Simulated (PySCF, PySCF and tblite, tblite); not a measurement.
**C5H14OSi2: conformers and averaged spectra**

Aim: find the conformers of C5H14OSi2 (`C[Si](C)(C)[SiH2]CC=O`), weigh them, and average their properties.

Computed with tblite 0.8.0 (tight binding) and PySCF 2.14.0 (DFT, with response routines of our own); each step states its level. Atoms count from 0 throughout.

### Step 1. The starting structure

22 atoms, charge 0, multiplicity 1; geometry from: MMFF94s geometry.

Bonds of the start (Å): C0–H10 1.09, C0–H8 1.10, C0–H9 1.09, C0–Si1 1.86, C2–H11 1.10, C2–H12 1.10, C2–H13 1.09, C3–H14 1.09, C3–H15 1.09, C3–H16 1.09, C5–C6 1.51, C5–H19 1.10, C5–H20 1.11, C6–H21 1.10, C6–O7 1.23, Si1–C2 1.86, Si1–C3 1.86, Si1–Si4 2.34, Si4–C5 1.84, Si4–H17 1.48, Si4–H18 1.48.

### Step 2. GFN2-xTB relaxation, conformer 1

What the job is given:

```
{"job": {"xc": "GFN2-xTB", "basis": "xTB", "kind": "relax"}, "charge": 0, "multiplicity": 1}
C     -2.482700    -0.854900     0.703400
Si    -0.965900     0.091300     0.197500
C     -0.675300     1.539700     1.333500
C     -1.070000     0.625900    -1.579800
Si     0.853300    -1.358000     0.444500
C      2.437400    -0.431500     0.261000
C      2.675300     0.139100    -1.111200
O      2.656700     1.344300    -1.340800
H     -3.373800    -0.220700     0.618100
H     -2.647400    -1.729500     0.070900
H     -2.429600    -1.196500     1.740000
H     -1.527200     2.240300     1.271200
H     -0.593400     1.229300     2.383800
H      0.228500     2.087700     1.053900
H     -0.187400     1.193700    -1.872600
H     -1.945000     1.260400    -1.717500
H     -1.162900    -0.240400    -2.235500
H      0.783000    -2.000400     1.776900
H      0.769100    -2.419500    -0.588900
H      3.296700    -1.085800     0.488800
H      2.486900     0.398000     0.990500
H      2.863400    -0.593200    -1.911300
```

Started as:

```bash
> OMP_NUM_THREADS=1 python ens_run.py task.json out
```

The driver reads the study from task.json and runs its stages one after another.

Output:

```text
step      E/eV     max force
  0    -688.59924    2.347
  1    -688.75246    2.143
  2    -688.78797    1.010
  3    -688.80504    0.276
  4    -688.82203    0.397
  5    -688.84186    0.684
  6    -688.86196    0.567
  7    -688.87604    0.314
  8    -688.88745    0.288
  9    -688.89625    0.345
 10    -688.90254    0.268
 11    -688.90699    0.165
 12    -688.91018    0.153
 13    -688.91255    0.150
 14    -688.91464    0.121
 15    -688.91696    0.137
 16    -688.91973    0.181
 17    -688.92273    0.210
 18    -688.92551    0.155
 19    -688.92782    0.139
 20    -688.92987    0.109
 21    -688.93198    0.138
 22    -688.93430    0.121
 23    -688.93690    0.123
 24    -688.93976    0.150
 25    -688.94250    0.171
 26    -688.94456    0.127
 27    -688.94586    0.077
 28    -688.94685    0.076
 29    -688.94782    0.108
 30    -688.94872    0.080
 31    -688.94932    0.108
 32    -688.94978    0.095
 33    -688.95012    0.065
 34    -688.95063    0.052
 35    -688.95099    0.052
 36    -688.95150    0.043
 37    -688.95187    0.038
 38    -688.95187    0.038
 39    -688.95205    0.039
 40    -688.95248    0.037
 41    -688.95258    0.028
 42    -688.95283    0.043
 43    -688.95301    0.045
 44    -688.95326    0.041
 45    -688.95348    0.041
 46    -688.95372    0.040
 47    -688.95396    0.036
 48    -688.95417    0.037
 49    -688.95436    0.036
 50    -688.95452    0.030
 51    -688.95467    0.031
 52    -688.95480    0.029
 53    -688.95491    0.025
 54    -688.95501    0.024
 55    -688.95511    0.024
 56    -688.95522    0.024
 57    -688.95532    0.027
 58    -688.95541    0.023
 59    -688.95548    0.021
 60    -688.95555    0.020
 61    -688.95561    0.019
 62    -688.95566    0.023
 63    -688.95571    0.023
 64    -688.95576    0.020
 65    -688.95583    0.025
 66    -688.95594    0.032
 67    -688.95609    0.035
 68    -688.95624    0.038
 69    -688.95636    0.028
 70    -688.95644    0.019
 71    -688.95649    0.020
 72    -688.95654    0.019
 73    -688.95660    0.026
 74    -688.95670    0.034
 75    -688.95684    0.032
 76    -688.95699    0.033
 77    -688.95712    0.031
 78    -688.95723    0.030
 79    -688.95730    0.028
 80    -688.95738    0.024
 81    -688.95749    0.036
 82    -688.95764    0.045
 83    -688.95784    0.043
 84    -688.95806    0.041
 85    -688.95830    0.040
 86    -688.95853    0.043
 87    -688.95880    0.052
 88    -688.95911    0.063
 89    -688.95943    0.071
 90    -688.95968    0.051
 91    -688.95984    0.043
 92    -688.95996    0.036
 93    -688.96008    0.041
 94    -688.96020    0.038
 95    -688.96038    0.031
 96    -688.96049    0.033
 97    -688.96063    0.024
 98    -688.96070    0.013
 99    -688.96074    0.018
100    -688.96078    0.019
101    -688.96084    0.017
102    -688.96092    0.022
103    -688.96103    0.026
104    -688.96119    0.036
105    -688.96143    0.045
106    -688.96171    0.042
107    -688.96193    0.039
108    -688.96205    0.026
109    -688.96212    0.018
110    -688.96220    0.021
111    -688.96231    0.023
112    -688.96241    0.019
113    -688.96247    0.015
114    -688.96251    0.012
115    -688.96254    0.012
116    -688.96257    0.014
117    -688.96260    0.013
118    -688.96262    0.011
119    -688.96266    0.013
120    -688.96271    0.022
121    -688.96280    0.032
122    -688.96292    0.034
123    -688.96301    0.020
124    -688.96306    0.013
125    -688.96308    0.012
126    -688.96311    0.020
127    -688.96314    0.021
128    -688.96318    0.018
129    -688.96322    0.019
130    -688.96326    0.015
131    -688.96329    0.020
132    -688.96333    0.021
133    -688.96336    0.016
134    -688.96338    0.014
135    -688.96341    0.014
136    -688.96344    0.017
137    -688.96346    0.012
138    -688.96348    0.009
139    -688.96350    0.009
140    -688.96351    0.009
141    -688.96352    0.006
142    -688.96352    0.005
143    -688.96353    0.005
144    -688.96353    0.005
145    -688.96353    0.004
146    -688.96354    0.004
147    -688.96354    0.005
148    -688.96355    0.007
149    -688.96355    0.009
150    -688.96356    0.009
151    -688.96357    0.007
152    -688.96358    0.008
153    -688.96359    0.010
154    -688.96361    0.010
155    -688.96362    0.009
156    -688.96363    0.007
157    -688.96363    0.007
158    -688.96364    0.009
159    -688.96364    0.009
160    -688.96365    0.006
161    -688.96365    0.007
162    -688.96365    0.005
163    -688.96366    0.004
164    -688.96366    0.003
```

Gain 0.364 eV; displacement 0.28 Å root mean square.

**GFN2-xTB relaxation, conformer 2**

What the job is given:

```
{"job": {"xc": "GFN2-xTB", "basis": "xTB", "kind": "relax"}, "charge": 0, "multiplicity": 1}
C     -1.580300     1.571800     0.030600
Si    -1.116200    -0.203700     0.253100
C     -1.042200    -1.101400    -1.367300
C     -2.266300    -1.054300     1.436700
Si     1.029700    -0.265200     1.189200
C      2.197300     0.555800     0.006700
C      3.620500     0.601700     0.503400
O      4.268300     1.644600     0.611400
H     -1.583600     2.109300     0.985800
H     -0.902100     2.085200    -0.641300
H     -2.596500     1.651900    -0.397200
H     -2.042300    -1.108500    -1.841300
H     -0.360100    -0.611200    -2.051600
H     -0.729600    -2.138300    -1.247500
H     -2.283400    -0.551300     2.419800
H     -1.972600    -2.102000     1.618900
H     -3.287100    -1.059200     1.058500
H      1.012300     0.418700     2.497300
H      1.433200    -1.676000     1.392500
H      1.889000     1.587400    -0.183700
H      2.214500     0.036300    -0.946600
H      4.087100    -0.371900     0.740500
```

Output:

```text
step      E/eV     max force
  0    -688.52070    2.240
  1    -688.67540    2.533
  2    -688.72248    0.967
  3    -688.73856    0.336
  4    -688.75498    0.377
  5    -688.77407    0.583
  6    -688.79237    0.527
  7    -688.80507    0.338
  8    -688.81347    0.219
  9    -688.81940    0.231
 10    -688.82460    0.218
 11    -688.82978    0.183
 12    -688.83451    0.192
 13    -688.83803    0.148
 14    -688.84047    0.113
 15    -688.84282    0.131
 16    -688.84579    0.187
 17    -688.84923    0.225
 18    -688.85258    0.155
 19    -688.85545    0.118
 20    -688.85818    0.118
 21    -688.86125    0.171
 22    -688.86459    0.138
 23    -688.86786    0.117
 24    -688.87079    0.108
 25    -688.87327    0.176
 26    -688.87535    0.154
 27    -688.87698    0.096
 28    -688.87815    0.104
 29    -688.87891    0.070
 30    -688.87968    0.209
 31    -688.88042    0.105
 32    -688.88129    0.072
 33    -688.88159    0.089
 34    -688.88234    0.110
 35    -688.88301    0.088
 36    -688.88393    0.068
 37    -688.88468    0.063
 38    -688.88530    0.074
 39    -688.88579    0.058
 40    -688.88617    0.057
 41    -688.88641    0.048
 42    -688.88658    0.048
 43    -688.88677    0.050
 44    -688.88698    0.055
 45    -688.88717    0.037
 46    -688.88717    0.037
 47    -688.88724    0.025
 48    -688.88735    0.047
 49    -688.88739    0.024
 50    -688.88745    0.035
 51    -688.88753    0.036
 52    -688.88757    0.021
 53    -688.88764    0.025
 54    -688.88771    0.033
 55    -688.88778    0.032
 56    -688.88784    0.019
 57    -688.88788    0.012
 58    -688.88791    0.018
 59    -688.88795    0.022
 60    -688.88799    0.015
 61    -688.88802    0.015
 62    -688.88806    0.017
 63    -688.88810    0.020
 64    -688.88814    0.021
 65    -688.88819    0.017
 66    -688.88824    0.019
 67    -688.88830    0.020
 68    -688.88836    0.021
 69    -688.88841    0.018
 70    -688.88845    0.015
 71    -688.88848    0.014
 72    -688.88850    0.012
 73    -688.88852    0.012
 74    -688.88855    0.014
 75    -688.88857    0.015
 76    -688.88859    0.014
 77    -688.88861    0.009
 78    -688.88862    0.009
 79    -688.88863    0.011
 80    -688.88865    0.017
 81    -688.88868    0.021
 82    -688.88872    0.016
 83    -688.88875    0.014
 84    -688.88878    0.012
 85    -688.88880    0.017
 86    -688.88883    0.017
 87    -688.88886    0.011
 88    -688.88888    0.012
 89    -688.88891    0.016
 90    -688.88894    0.016
 91    -688.88897    0.012
 92    -688.88898    0.012
 93    -688.88899    0.009
 94    -688.88900    0.008
 95    -688.88900    0.005
 96    -688.88901    0.006
 97    -688.88901    0.007
 98    -688.88902    0.010
 99    -688.88902    0.009
100    -688.88903    0.007
101    -688.88903    0.005
102    -688.88904    0.005
103    -688.88904    0.007
104    -688.88905    0.006
105    -688.88905    0.005
106    -688.88906    0.006
107    -688.88906    0.005
108    -688.88906    0.004
109    -688.88907    0.003
```

Gain 0.368 eV; displacement 0.18 Å root mean square.

### Step 3. GFN2-xTB relaxation, conformer 3

What the job is given:

```
{"job": {"xc": "GFN2-xTB", "basis": "xTB", "kind": "relax"}, "charge": 0, "multiplicity": 1}
C     -2.096900    -1.663100     0.470500
Si    -0.919400    -0.348000    -0.117400
C     -1.559700     1.348100     0.255700
C     -0.544600    -0.546700    -1.927400
Si     1.071000    -0.621800     1.095400
C      2.146400     0.866100     0.906400
C      2.663700     1.122700    -0.484000
O      3.831200     0.921600    -0.813400
H     -1.705700    -2.667900     0.290900
H     -2.313300    -1.566300     1.546900
H     -3.062500    -1.577800    -0.059900
H     -1.757300     1.485200     1.324000
H     -0.869100     2.125500    -0.060700
H     -2.509300     1.521300    -0.276300
H     -1.465500    -0.474500    -2.508000
H     -0.093200    -1.527600    -2.112700
H      0.141700     0.222800    -2.274800
H      0.703900    -0.801100     2.517200
H      1.747800    -1.852800     0.625800
H      3.028000     0.766300     1.572300
H      1.625400     1.780600     1.235500
H      1.927100     1.506900    -1.206700
```

Output:

```text
step      E/eV     max force
  0    -688.51042    2.429
  1    -688.68429    2.529
  2    -688.72892    1.027
  3    -688.74699    0.283
  4    -688.76374    0.389
  5    -688.78604    0.707
  6    -688.80965    0.614
  7    -688.82588    0.322
  8    -688.83673    0.200
  9    -688.84401    0.257
 10    -688.84867    0.212
 11    -688.85173    0.124
 12    -688.85396    0.122
 13    -688.85586    0.144
 14    -688.85775    0.121
 15    -688.85990    0.141
 16    -688.86236    0.129
 17    -688.86492    0.163
 18    -688.86711    0.119
 19    -688.86872    0.114
 20    -688.87000    0.091
 21    -688.87129    0.108
 22    -688.87277    0.105
 23    -688.87456    0.101
 24    -688.87662    0.126
 25    -688.87851    0.136
 26    -688.87965    0.087
 27    -688.88015    0.043
 28    -688.88044    0.040
 29    -688.88069    0.048
 30    -688.88093    0.046
 31    -688.88118    0.045
 32    -688.88141    0.050
 33    -688.88160    0.040
 34    -688.88160    0.040
 35    -688.88168    0.043
 36    -688.88181    0.026
 37    -688.88187    0.025
 38    -688.88195    0.020
 39    -688.88202    0.022
 40    -688.88212    0.023
 41    -688.88224    0.030
 42    -688.88239    0.038
 43    -688.88258    0.037
 44    -688.88282    0.032
 45    -688.88307    0.039
 46    -688.88332    0.047
 47    -688.88357    0.044
 48    -688.88383    0.035
 49    -688.88405    0.033
 50    -688.88421    0.037
 51    -688.88432    0.032
 52    -688.88440    0.020
 53    -688.88449    0.020
 54    -688.88457    0.023
 55    -688.88465    0.023
 56    -688.88472    0.021
 57    -688.88480    0.023
 58    -688.88487    0.027
 59    -688.88494    0.026
 60    -688.88502    0.022
 61    -688.88510    0.021
 62    -688.88520    0.021
 63    -688.88532    0.028
 64    -688.88548    0.028
 65    -688.88565    0.039
 66    -688.88578    0.031
 67    -688.88584    0.030
 68    -688.88589    0.030
 69    -688.88594    0.027
 70    -688.88614    0.036
 71    -688.88625    0.038
 72    -688.88640    0.035
 73    -688.88650    0.033
 74    -688.88660    0.030
 75    -688.88668    0.023
 76    -688.88675    0.023
 77    -688.88681    0.017
 78    -688.88689    0.030
 79    -688.88701    0.045
 80    -688.88716    0.047
 81    -688.88733    0.033
 82    -688.88748    0.035
 83    -688.88762    0.028
 84    -688.88774    0.066
 85    -688.88790    0.047
 86    -688.88806    0.025
 87    -688.88817    0.024
 88    -688.88826    0.030
 89    -688.88840    0.028
 90    -688.88851    0.021
 91    -688.88860    0.028
 92    -688.88869    0.027
 93    -688.88879    0.030
 94    -688.88890    0.025
 95    -688.88899    0.021
 96    -688.88906    0.019
 97    -688.88913    0.023
 98    -688.88921    0.021
 99    -688.88928    0.024
100    -688.88936    0.023
101    -688.88942    0.041
102    -688.88951    0.035
103    -688.88962    0.027
104    -688.88968    0.026
105    -688.88972    0.015
106    -688.88975    0.014
107    -688.88977    0.013
108    -688.88980    0.014
109    -688.88982    0.014
110    -688.88985    0.009
111    -688.88986    0.009
112    -688.88987    0.012
113    -688.88988    0.011
114    -688.88989    0.008
115    -688.88990    0.007
116    -688.88991    0.009
117    -688.88993    0.011
118    -688.88995    0.012
119    -688.88996    0.011
120    -688.88998    0.011
121    -688.89000    0.013
122    -688.89004    0.013
123    -688.89009    0.016
124    -688.89014    0.017
125    -688.89019    0.022
126    -688.89022    0.018
127    -688.89025    0.011
128    -688.89027    0.011
129    -688.89029    0.015
130    -688.89032    0.020
131    -688.89035    0.018
132    -688.89038    0.011
133    -688.89040    0.009
134    -688.89041    0.009
135    -688.89042    0.010
136    -688.89043    0.009
137    -688.89044    0.008
138    -688.89045    0.006
139    -688.89046    0.006
140    -688.89046    0.006
141    -688.89047    0.006
142    -688.89047    0.006
143    -688.89047    0.004
144    -688.89048    0.003
```

The energy fell by 0.380 eV, and the atoms moved 0.23 Å (root mean square).

### Step 4. Shieldings, conformer 1: PBE0/6-31G*

What the job is given:

```
{"job": {"xc": "PBE0", "basis": "6-31G*", "kind": "nmr", "pop": true}, "charge": 0, "multiplicity": 1}
C     -2.519249    -0.784553     0.788316
Si    -0.920154     0.048522     0.147753
C     -0.581781     1.608729     1.198095
C     -1.192847     0.574465    -1.667138
Si     0.843733    -1.476847     0.310311
C      2.517230    -0.498508     0.403601
C      2.629632     0.256960    -0.844850
O      2.102286     1.319960    -1.071792
H     -3.370189    -0.113142     0.721555
H     -2.759515    -1.672920     0.212088
H     -2.423057    -1.086283     1.826771
H     -1.422430     2.297350     1.174616
H     -0.389834     1.362947     2.239388
H      0.285038     2.137973     0.813642
H     -0.318211     1.097333    -2.042226
H     -2.043427     1.243184    -1.769119
H     -1.369990    -0.282363    -2.311621
H      0.910364    -2.330614     1.508903
H      1.011153    -2.412550    -0.814974
H      3.347672    -1.184656     0.536133
H      2.445751     0.172070     1.256751
H      3.207412    -0.257670    -1.639742
```

Output:

```text
coarse grid: 18448 points
cycle   1  E = -852.4875791502  dE =  5.402e-01  |g| = 8.912e-01  |ddm| = 3.972e+00
cycle   2  E = -852.0782677976  dE =  4.093e-01  |g| = 1.655e+00  |ddm| = 2.582e+00
cycle   3  E = -852.6523930512  dE = -5.741e-01  |g| = 2.645e-01  |ddm| = 1.996e+00
cycle   4  E = -852.6682283782  dE = -1.584e-02  |g| = 5.517e-02  |ddm| = 2.614e-01
cycle   5  E = -852.6689365357  dE = -7.082e-04  |g| = 1.034e-02  |ddm| = 5.894e-02
cycle   6  E = -852.6689674971  dE = -3.096e-05  |g| = 3.345e-03  |ddm| = 1.654e-02
cycle   7  E = -852.6689700810  dE = -2.584e-06  |g| = 1.034e-03  |ddm| = 4.060e-03
final grid: 166312 points
cycle   8  E = -852.5811349550  dE = -1.267e-05  |g| = 1.268e-02  |ddm| = 2.472e-02
cycle   9  E = -852.5810757945  dE =  5.916e-05  |g| = 2.136e-02  |ddm| = 2.638e-02
cycle  10  E = -852.5811696208  dE = -9.383e-05  |g| = 3.340e-03  |ddm| = 1.802e-02
cycle  11  E = -852.5811720972  dE = -2.476e-06  |g| = 1.066e-04  |ddm| = 2.991e-03
cycle  12  E = -852.5811721003  dE = -3.175e-09  |g| = 5.582e-05  |ddm| = 2.487e-04
cycle  13  E = -852.5811721014  dE = -1.013e-09  |g| = 1.098e-05  |ddm| = 8.997e-05
cycle  14  E = -852.5811721014  dE = -3.411e-11  |g| = 3.012e-06  |ddm| = 1.556e-05
converged SCF energy = -852.5811721014

GIAO shielding tensors (ppm)
atom      isotropic    diamagn.    paramagn.     s11        s22        s33       span
  0 C      196.116     250.865     -54.749    192.599    195.147    200.602      8.003
  1 Si     424.765     880.816    -456.051    407.503    424.985    441.807     34.304
  2 C      196.268     253.247     -56.979    193.366    195.534    199.905      6.538
  3 C      196.145     253.031     -56.886    193.699    194.289    200.447      6.748
  4 Si     465.606     884.968    -419.362    423.600    470.949    502.270     78.669
  5 C      165.441     255.922     -90.481    136.625    160.431    199.265     62.640
  6 C        5.881     248.824    -242.943    -84.827    -11.976    114.447    199.274
  7 O     -253.403     401.892    -655.296   -782.861   -345.116    367.767   1150.628
  8 H       32.270      30.346       1.924     27.858     29.832     39.121     11.263
  9 H       32.352      30.651       1.701     27.855     30.109     39.092     11.237
 10 H       32.321      30.719       1.602     27.847     30.108     39.007     11.160
 11 H       32.140      31.289       0.851     27.892     29.457     39.072     11.181
 12 H       32.296      32.029       0.268     28.192     29.893     38.803     10.610
 13 H       31.415      32.373      -0.959     26.730     29.629     37.884     11.154
 14 H       31.988      32.301      -0.312     26.687     30.848     38.430     11.743
 15 H       32.299      31.213       1.085     28.030     29.626     39.240     11.209
 16 H       32.456      31.798       0.658     28.273     29.918     39.177     10.905
 17 H       28.289      31.614      -3.325     24.546     26.897     33.424      8.878
 18 H       28.279      32.007      -3.728     24.688     26.891     33.260      8.572
 19 H       30.149      30.584      -0.435     27.284     27.584     35.579      8.295
 20 H       30.271      32.814      -2.543     26.804     29.810     34.200      7.396
 21 H       22.190      27.441      -5.251     19.173     21.067     26.331      7.158
```

It took 45 s on 1 thread of Arm Neoverse N1, shared host.

Key values: HOMO -7.10 eV, LUMO -0.41 eV; dipole 1.64 D.

[end of part 1 of 2]
